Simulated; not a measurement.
# TlMo (element-swapped structure): how the settings move a single-point run

Aim: see which settings change the result for TlMo (element-swapped structure), by how much, and at what cost.

Program: an electronic-structure code. Level of theory: reference: DFT r2SCAN, plane waves, PAW, scalar-relativistic, no spin polarisation. These are calculated values, not measurements.

### 1 The system as given

Symmetry: Pm-3m, No. 221, cubic system. Conventional cell: a = 3.425 Å, b = 3.425 Å, c = 3.425 Å, α = 90.00°, β = 90.00°, γ = 90.00°. Mo (site symmetry m-3m) is surrounded by 8 Tl at 2.97 Å. Around Tl (site symmetry m-3m) lie 8 Mo at 2.97 Å.

Structure file:

```
CELL_PARAMETERS angstrom
3.42470 0.00000 0.00000
0.00000 3.42470 0.00000
0.00000 0.00000 3.42470
ATOMIC_POSITIONS crystal
Mo 0.50000 0.50000 0.50000
Tl 0.00000 0.00000 0.00000
```

### 2 The reference run

input.yaml

```yaml
crystal:
  lattice:
    - [3.42470476, 0.0, 0.0]
    - [0.0, 3.42470476, 0.0]
    - [0.0, 0.0, 3.42470476]
  atoms:
    - { symbol: Mo, position: [0.5, 0.5, 0.5] }
    - { symbol: Tl, position: [0.0, 0.0, 0.0] }
  symmetry: { tolerance: 0.0003 }
kpoints:
  mp_grid: { grid: [5, 5, 5], shift: [0, 0, 0] }
magnetization:
  spin_polarized: false
scf:
  occupations: { method: gaussian, width: 0.0281 }
hamiltonian:
  pseudopotentials: { kind: paw }
  xc: r2scan
basis:
  ecutwfc: 500
output:
  forces: true
  stress: true
  eigenvalues: true
  write_density: true
  write_potential: true
  elf: true
  volumetric_format: npy
```

On the command line:

```
$ dft run input.yaml --threads 1 --pin off --max-ram 2560MiB --backend cpu --events-out ev --progress --plain --runs-dir out
```

What it wrote, cut to the lines that bear on the results:

```text
Warning: RAYON_NUM_THREADS=1 ignored (pool sized by the plan → 1); use --threads N
[...]
Pseudopotentials: kind: paw
Pseudopotential: Mo, paw, valence charge 14, recommended cutoff 500 eV (meta_gga), Mo.paw
Pseudopotential: Tl, paw, valence charge 13, recommended cutoff 500 eV (meta_gga), Tl.paw
Functional definition: r2SCAN
[...]
Crystal: 2 atoms, lattice volume = 40.167 Å³
Basis set: ecut = 500 eV, 1021 PW (Γ), exchange–correlation on 100×100×100 points (64 copies of the dense FFT grid, shifted against one another)
Bands: 18, of which v1, the nominal top of the filled ones, is band 14 counted from 1 (13 counted from 0)
Symmetry: 48 space group operations
Space group: Pm-3m (ITA 221), of the structure as read, at distance tolerance 1.0e-3 Å
k-points: 10 of 125
[...]
SCF iter   1: F=—  HF=-16424.092363 eV  |F-HF|=—  |Δ(HF+E_count)|=         —  Δρ=1.24e-2  dr2=6.07e-2  dr2_τ=3.20e-2  ethr=1.77e-3  ⟨swp⟩=5.6  Hψ=842  notcnv=0
[...]
SCF iter   7: F=-16424.093449 eV  HF=-16424.093449 eV  |F-HF|=3.47e-9  |Δ(HF+E_count)|=   5.27e-8  Δρ=3.81e-6  dr2=3.89e-9  dr2_τ=3.59e-10  ethr=1.85e-10  ⟨swp⟩=5.2  Hψ=976  notcnv=0
[...]
SCF converged after 7 iterations
Free energy (F): -16424.093449 eV
[...]
E sigma→0 (E₀):  -16424.091416 eV
Entropy (-TS):   -0.004066 eV (-2.033 meV/atom)
Fermi energy:    15.725982 eV
[...]
--- Forces (eV/Å), atoms counted from 1 ---
  atom   1  Mo     0.00000000    -0.00000000     0.00000000
  atom   2  Tl    -0.00000000    -0.00000000     0.00000000
[...]
--- Stress (GPa, compression-positive) ---
       -9.590450       0.000000       0.000000
       -0.000000      -9.590450       0.000000
        0.000000       0.000000      -9.590450
  P = ⅓ Tr σ = -9.5904 GPa (-95.904 kbar)
--- Band table (eV; the first three rows and the last of 10) ---
  k-point 0: bands = ["-47.2210", "-20.5165", "-20.5165", "-20.5165", "3.3353", "3.3353", "3.9375", "3.9375", "3.9375", "5.1668", "13.9043", "13.9043", "16.6606", "16.6606", "16.6606", "20.0838", "20.0838", "20.0838"]
[...]
```

Run time: 1.5 s. Hardware: 1 thread of Intel Xeon 6975P-C (Granite Rapids), shared host; peak memory 0.47 GiB.

### 3 Changing settings: mp_grid.grid [8, 8, 8], occupations.method fermi_dirac, occupations.width 0.01, ecutrho_ratio 12

input.yaml

```yaml
crystal:
  lattice:
    - [3.42470476, 0.0, 0.0]
    - [0.0, 3.42470476, 0.0]
    - [0.0, 0.0, 3.42470476]
  atoms:
    - { symbol: Mo, position: [0.5, 0.5, 0.5] }
    - { symbol: Tl, position: [0.0, 0.0, 0.0] }
  symmetry: { tolerance: 0.0003 }
kpoints:
  mp_grid: { grid: [8, 8, 8], shift: [0, 0, 0] }
magnetization:
  spin_polarized: false
scf:
  occupations: { method: fermi_dirac, width: 0.01 }
hamiltonian:
  pseudopotentials: { kind: paw }
  xc: r2scan
basis:
  ecutwfc: 500
  ecutrho_ratio: 12
output:
  forces: true
  stress: true
  eigenvalues: true
```

On the command line:

```
$ dft run input.yaml --threads 1 --pin off --max-ram 2560MiB --backend cpu --events-out ev --progress --plain --runs-dir out
```

What it wrote, cut to the lines that bear on the results:

```text
Warning: RAYON_NUM_THREADS=1 ignored (pool sized by the plan → 1); use --threads N
[...]
[... 4 set-up lines as earlier in the session ...]
[...]
Crystal: 2 atoms, lattice volume = 40.167 Å³
Basis set: ecut = 500 eV, 1021 PW (Γ), exchange–correlation on 180×180×180 points (64 copies of the dense FFT grid, shifted against one another)
Bands: 18, of which v1, the nominal top of the filled ones, is band 14 counted from 1 (13 counted from 0)
[... 2 set-up lines as earlier in the session ...]
k-points: 35 of 512
[...]
SCF iter   1: F=—  HF=-16424.084690 eV  |F-HF|=—  |Δ(HF+E_count)|=         —  Δρ=1.26e-2  dr2=4.72e-2  dr2_τ=3.10e-2  ethr=1.77e-3  ⟨swp⟩=5.6  Hψ=2925  notcnv=0
[...]
SCF iter   7: F=-16424.090772 eV  HF=-16424.090772 eV  |F-HF|=3.39e-9  |Δ(HF+E_count)|=   1.21e-7  Δρ=3.56e-6  dr2=2.68e-9  dr2_τ=3.43e-10  ethr=2.62e-10  ⟨swp⟩=2.0  Hψ=2253  notcnv=0
[...]
SCF converged after 7 iterations
Free energy (F): -16424.090772 eV
[...]
E sigma→0 (E₀):  -16424.090305 eV
Entropy (-TS):   -0.000934 eV (-0.467 meV/atom)
Fermi energy:    15.682680 eV
[...]
--- Forces (eV/Å), atoms counted from 1 ---
  atom   1  Mo     0.00000000     0.00000000     0.00000000
  atom   2  Tl    -0.00000000     0.00000000     0.00000000
[...]
--- Stress (GPa, compression-positive) ---
      -10.117355       0.000000       0.000000
        0.000000     -10.117355       0.000000
        0.000000       0.000000     -10.117355
  P = ⅓ Tr σ = -10.1174 GPa (-101.174 kbar)
--- Band table (eV; the first three rows and the last of 35) ---
  k-point 0: bands = ["-47.1919", "-20.4879", "-20.4879", "-20.4879", "3.2943", "3.2943", "3.8948", "3.8948", "3.8948", "5.1536", "13.9170", "13.9170", "16.6860", "16.6860", "16.6860", "20.0751", "20.0751", "20.0751"]
[...]
```

It took 4.1 s on 1 thread of Intel Xeon 6975P-C (Granite Rapids), shared host; peak memory 0.86 GiB.

Changing the k-point mesh, smearing and numerical grids moves the energy by +0.6 meV/atom (σ→0 values), and the pressure goes from -9.6 to -10.1 GPa. More than one kind of setting changed, and this run alone doesn't tell their shares apart.

### 4 Changing settings: dr2_threshold 1.0e-08, xc_grid 2

input.yaml, as its differences from that of step 2:

```diff
@@ -15,2 +15,3 @@
   occupations: { method: gaussian, width: 0.0281 }
+  convergence: { dr2_threshold: 1.0e-08 }
 hamiltonian:
@@ -20,2 +21,3 @@
   ecutwfc: 500
+  xc_grid: 2
 output:
@@ -24,5 +26 @@
   eigenvalues: true
-  write_density: true
-  write_potential: true
-  elf: true
-  volumetric_format: npy
```

On the command line:

```
$ dft run input.yaml --threads 1 --pin off --max-ram 2560MiB --backend cpu --events-out ev --progress --plain --runs-dir out
```

What it wrote, cut to the lines that bear on the results:

```text
Warning: output.stress: scf.convergence.dr2_threshold = 1e-8 eV is looser than the 2e-10 eV advised for a printed stress (1e-10 eV for each atom of the cell: 2). What an SCF threshold leaves in a stress goes as its square root, and in the free energy as the threshold itself, and one [...]
Warning: RAYON_NUM_THREADS=1 ignored (pool sized by the plan → 1); use --threads N
[...]
[... 4 set-up lines as earlier in the session ...]
[...]
Crystal: 2 atoms, lattice volume = 40.167 Å³
Basis set: ecut = 500 eV, 1021 PW (Γ), exchange–correlation on 50×50×50 points (8 copies of the dense FFT grid, shifted against one another)
Bands: 18, of which v1, the nominal top of the filled ones, is band 14 counted from 1 (13 counted from 0)
[... 2 set-up lines as earlier in the session ...]
k-points: 10 of 125
[...]
SCF iter   1: F=—  HF=-16424.092365 eV  |F-HF|=—  |Δ(HF+E_count)|=         —  Δρ=1.24e-2  dr2=6.07e-2  dr2_τ=3.20e-2  ethr=1.77e-3  ⟨swp⟩=5.6  Hψ=842  notcnv=0
[...]
SCF iter   7: F=-16424.093453 eV  HF=-16424.093453 eV  |F-HF|=3.39e-9  |Δ(HF+E_count)|=   5.25e-8  Δρ=3.82e-6  dr2=4.01e-9  dr2_τ=3.62e-10  ethr=3.70e-11  ⟨swp⟩=6.6  Hψ=790  notcnv=0
[...]
SCF converged after 7 iterations
Free energy (F): -16424.093453 eV
[...]
E sigma→0 (E₀):  -16424.091419 eV
Entropy (-TS):   -0.004066 eV (-2.033 meV/atom)
Fermi energy:    15.725979 eV
[...]
--- Forces (eV/Å), atoms counted from 1 ---
  atom   1  Mo     0.00000000    -0.00000000    -0.00000000
  atom   2  Tl    -0.00000000     0.00000000     0.00000000
[...]
--- Stress (GPa, compression-positive) ---
       -9.590538      -0.000000       0.000000
        0.000000      -9.590538       0.000000
        0.000000       0.000000      -9.590538
  P = ⅓ Tr σ = -9.5905 GPa (-95.905 kbar)
--- Band table (eV; the first three rows and the last of 10) ---
  k-point 0: bands = ["-47.2210", "-20.5165", "-20.5165", "-20.5165", "3.3353", "3.3353", "3.9375", "3.9375", "3.9375", "5.1668", "13.9043", "13.9043", "16.6606", "16.6606", "16.6606", "20.0838", "20.0838", "20.0838"]
[...]
```

Run time: 0.96 s. Hardware: 1 thread of Intel Xeon 6975P-C (Granite Rapids), shared host; peak memory 0.41 GiB.

Changing the convergence setting and numerical grids hardly moves the energy: 0.0 meV/atom.

### 5 Variant: symmetry.detect false, occupations.method tetrahedron_uncorrected, xc_grid 4, tolerance left out, width left out

input.yaml

```yaml
crystal:
  lattice:
    - [3.42470476, 0.0, 0.0]
    - [0.0, 3.42470476, 0.0]
    - [0.0, 0.0, 3.42470476]
  atoms:
    - { symbol: Mo, position: [0.5, 0.5, 0.5] }
    - { symbol: Tl, position: [0.0, 0.0, 0.0] }
  symmetry: { detect: false }
kpoints:
  mp_grid: { grid: [5, 5, 5], shift: [0, 0, 0] }
magnetization:
  spin_polarized: false
scf:
  occupations: { method: tetrahedron_uncorrected }
hamiltonian:
  pseudopotentials: { kind: paw }
  xc: r2scan
basis:
  ecutwfc: 500
  xc_grid: 4
output:
  forces: true
  stress: true
  eigenvalues: true
```

On the command line:

```
$ dft run input.yaml --threads 1 --pin off --max-ram 2560MiB --backend cpu --events-out ev --progress --plain --runs-dir out
```

What it wrote, cut to the lines that bear on the results:

```text
Warning: RAYON_NUM_THREADS=1 ignored (pool sized by the plan → 1); use --threads N
[...]
[... 4 set-up lines as earlier in the session ...]
[...]
Crystal: 2 atoms, lattice volume = 40.167 Å³
Basis set: ecut = 500 eV, 1021 PW (Γ), exchange–correlation on 100×100×100 points (64 copies of the dense FFT grid, shifted against one another)
Bands: 18, of which v1, the nominal top of the filled ones, is band 14 counted from 1 (13 counted from 0)
Symmetry: 1 space group operations
k-points: 63 of 125 (time reversal used)
[...]
SCF iter   1: F=—  HF=-16424.004641 eV  |F-HF|=—  |Δ(HF+E_count)|=         —  Δρ=1.18e-2  dr2=6.01e-2  dr2_τ=3.17e-2  ethr=1.77e-3  ⟨swp⟩=5.6  Hψ=5298  notcnv=0
[...]
SCF iter   7: F=-16424.003763 eV  HF=-16424.003763 eV  |F-HF|=1.15e-8  |Δ(HF+E_count)|=   4.12e-7  Δρ=7.50e-6  dr2=1.67e-8  dr2_τ=1.11e-9  ethr=3.70e-10  ⟨swp⟩=4.0  Hψ=3957  notcnv=0
[...]
SCF converged after 7 iterations
Free energy (F): -16424.003763 eV
[...]
E sigma→0 (E₀):  -16424.003763 eV
Entropy (-TS):   -0.009343 eV (-4.672 meV/atom)
Fermi energy:    15.681451 eV
[...]
--- Forces (eV/Å), atoms counted from 1 ---
  atom   1  Mo     0.00000054    -0.00000002     0.00000042
  atom   2  Tl     0.00000009     0.00000001     0.00000009
[...]
--- Stress (GPa, compression-positive) ---
       -8.827330       0.000003       0.000001
        0.000003      -8.827336      -0.000001
        0.000001      -0.000001      -8.827324
  P = ⅓ Tr σ = -8.8273 GPa (-88.273 kbar)
--- Band table (eV; the first three rows and the last of 63) ---
  k-point 0: bands = ["-47.2255", "-20.5212", "-20.5212", "-20.5212", "3.3447", "3.3447", "3.9477", "3.9477", "3.9477", "5.1685", "13.9057", "13.9057", "16.6527", "16.6527", "16.6527", "20.0846", "20.0846", "20.0846"]
[...]
```

It took 5.5 s on 1 thread of Intel Xeon 6975P-C (Granite Rapids), shared host; peak memory 0.54 GiB.

Changing the use of symmetry and smearing moves the energy by +43.8 meV/atom (σ→0 values), and the pressure goes from -9.6 to -8.8 GPa.

### 6 Changing settings: mixing.algorithm anderson, mixing.beta 0.7, mixing.ndim 4, xc revpbe, dispersion d3bjatm

input.yaml, as its differences from that of step 2:

```diff
@@ -15,5 +15,7 @@
   occupations: { method: gaussian, width: 0.0281 }
+  mixing: { algorithm: anderson, beta: 0.7, ndim: 4 }
 hamiltonian:
   pseudopotentials: { kind: paw }
-  xc: r2scan
+  xc: revpbe
+  dispersion: d3bjatm
 basis:
@@ -24,5 +26 @@
   eigenvalues: true
-  write_density: true
-  write_potential: true
-  elf: true
-  volumetric_format: npy
```

On the command line:

```
$ dft run input.yaml --threads 1 --pin off --max-ram 2560MiB --backend cpu --events-out ev --progress --plain --runs-dir out
```

What it wrote, cut to the lines that bear on the results:

```text
Warning: RAYON_NUM_THREADS=1 ignored (pool sized by the plan → 1); use --threads N
[...]
[... 1 set-up line as earlier in the session ...]
Pseudopotential: Mo, paw, valence charge 14, recommended cutoff 420 eV (normal), Mo.paw
Pseudopotential: Tl, paw, valence charge 13, recommended cutoff 420 eV (normal), Tl.paw
Functional definition: revPBE
[...]
Crystal: 2 atoms, lattice volume = 40.167 Å³
Basis set: ecut = 500 eV, 1021 PW (Γ), exchange–correlation on 50×50×50 points (8 copies of the dense FFT grid, shifted against one another)
Bands: 18, of which v1, the nominal top of the filled ones, is band 14 counted from 1 (13 counted from 0)
[... 2 set-up lines as earlier in the session ...]
k-points: 10 of 125
[...]
SCF iter   1: F=—  HF=-16415.539558 eV  |F-HF|=—  |Δ(HF+E_count)|=         —  Δρ=5.46e-3  dr2=4.56e-3  ethr=1.77e-3  ⟨swp⟩=5.8  Hψ=907  notcnv=0
[...]
SCF converged after 6 iterations
Stability not checked: this state was not tested for a lower state beside it, because the mixer in use, unlike msr1, does not test its closes by its own steps (another_mixer; see scf.mixing.algorithm and scf.lower_state_search)
Free energy (F): -16415.540169 eV
[...]
E sigma→0 (E₀):  -16415.538328 eV
Entropy (-TS):   -0.003682 eV (-1.841 meV/atom)
Fermi energy:    15.828354 eV
[...]
--- Forces (eV/Å), atoms counted from 1 ---
  atom   1  Mo    -0.00000000    -0.00000000     0.00000000
  atom   2  Tl    -0.00000000     0.00000000     0.00000000
[...]
--- Stress (GPa, compression-positive) ---
      -11.767660       0.000000       0.000000
        0.000000     -11.767660       0.000000
        0.000000       0.000000     -11.767660
  P = ⅓ Tr σ = -11.7677 GPa (-117.677 kbar)
--- Band table (eV; the first three rows and the last of 10) ---
  k-point 0: bands = ["-45.1135", "-19.1459", "-19.1459", "-19.1459", "4.0008", "4.0008", "4.5732", "4.5732", "4.5732", "5.8154", "14.1774", "14.1774", "16.7059", "16.7059", "16.7059", "20.0510", "20.0510", "20.0510"]
[...]
```

Run time: 0.7 s. Hardware: 1 thread of Intel Xeon 6975P-C (Granite Rapids), shared host; peak memory 0.4 GiB.

Total energies don't compare across a change of functional; the pressure goes from -9.6 to -11.8 GPa. The dispersion term changed too.

### 7 Comparison

| run | ending | energy change | pressure (GPa) | gap (eV) | force (eV/Å) | cycles | time |
| --- | --- | --- | --- | --- | --- | --- | --- |
| reference | converged | 0 | -9.6 | 0.00 | 0.00 | 7 | 1.5 s |
| 1: mp_grid.grid [8, 8, 8], occupations.method fermi_dirac, occupations.width 0.01, ecutrho_ratio 12 | converged | +0.6 meV/atom (σ→0) | -10.1 | 0.00 | 0.00 | 7 | 4.1 s |
| 2: dr2_threshold 1.0e-08, xc_grid 2 | converged | 0.0 meV/atom | -9.6 | 0.00 | 0.00 | 7 | 0.96 s |
| 3: symmetry.detect false, occupations.method tetrahedron_uncorrected, xc_grid 4, tolerance left out, width left out | converged | +43.8 meV/atom (σ→0) | -8.8 | 0.00 | 0.00 | 7 | 5.5 s |
| 4: mixing.algorithm anderson, mixing.beta 0.7, mixing.ndim 4, xc revpbe, dispersion d3bjatm | converged | not comparable | -11.8 | 0.00 | 0.00 | 6 | 0.7 s |

Times don't compare one to one where runs were asked for different outputs or read a saved state (see the inputs); cycles may leave out searches for a lower state.

Residual by cycle in the longest SCF loop of each run; runs are numbered as in the table. The quantity is the density residual dr2, in eV.

| cycle | reference | run 1 | run 2 | run 3 | run 4 |
| --- | --- | --- | --- | --- | --- |
| 1 | 0.0607 | 0.0472 | 0.0607 | 0.0601 | 0.00456 |
| 2 | 0.0424 | 0.0253 | 0.0424 | 0.00604 | 7.6e-4 |
| 3 | 0.00156 | 0.00238 | 0.00156 | 4.3e-4 | 9.1e-5 |
| 4 | 1.1e-4 | 1.8e-4 | 1.1e-4 | 1.3e-4 | 6.8e-6 |
| 5 | 5.5e-6 | 8.5e-6 | 5.5e-6 | 1.2e-5 | 5.0e-7 |
| 6 | 5.0e-8 | 7.1e-8 | 5.1e-8 | 2.1e-7 | 2.5e-8 |
| 7 | 3.9e-9 | 2.7e-9 | 4.0e-9 | 1.7e-8 | - |

What this shows: The pressure spans -11.8 to -8.8 GPa over the reference and the converged variants. Of the variants the dearest is «symmetry.detect false, occupations.method tetrahedron_uncorrected, xc_grid 4, tolerance left out, width left out» (5.5 s), the cheapest «mixing.algorithm anderson, mixing.beta 0.7, mixing.ndim 4, xc revpbe, dispersion d3bjatm» (0.7 s), on a shared host.

The reference is no final answer either: it is run without spin, though an odd electron count or open d shells could carry moments; its mesh is coarse for a cell with so small a gap or none; the structure is made up and not relaxed.
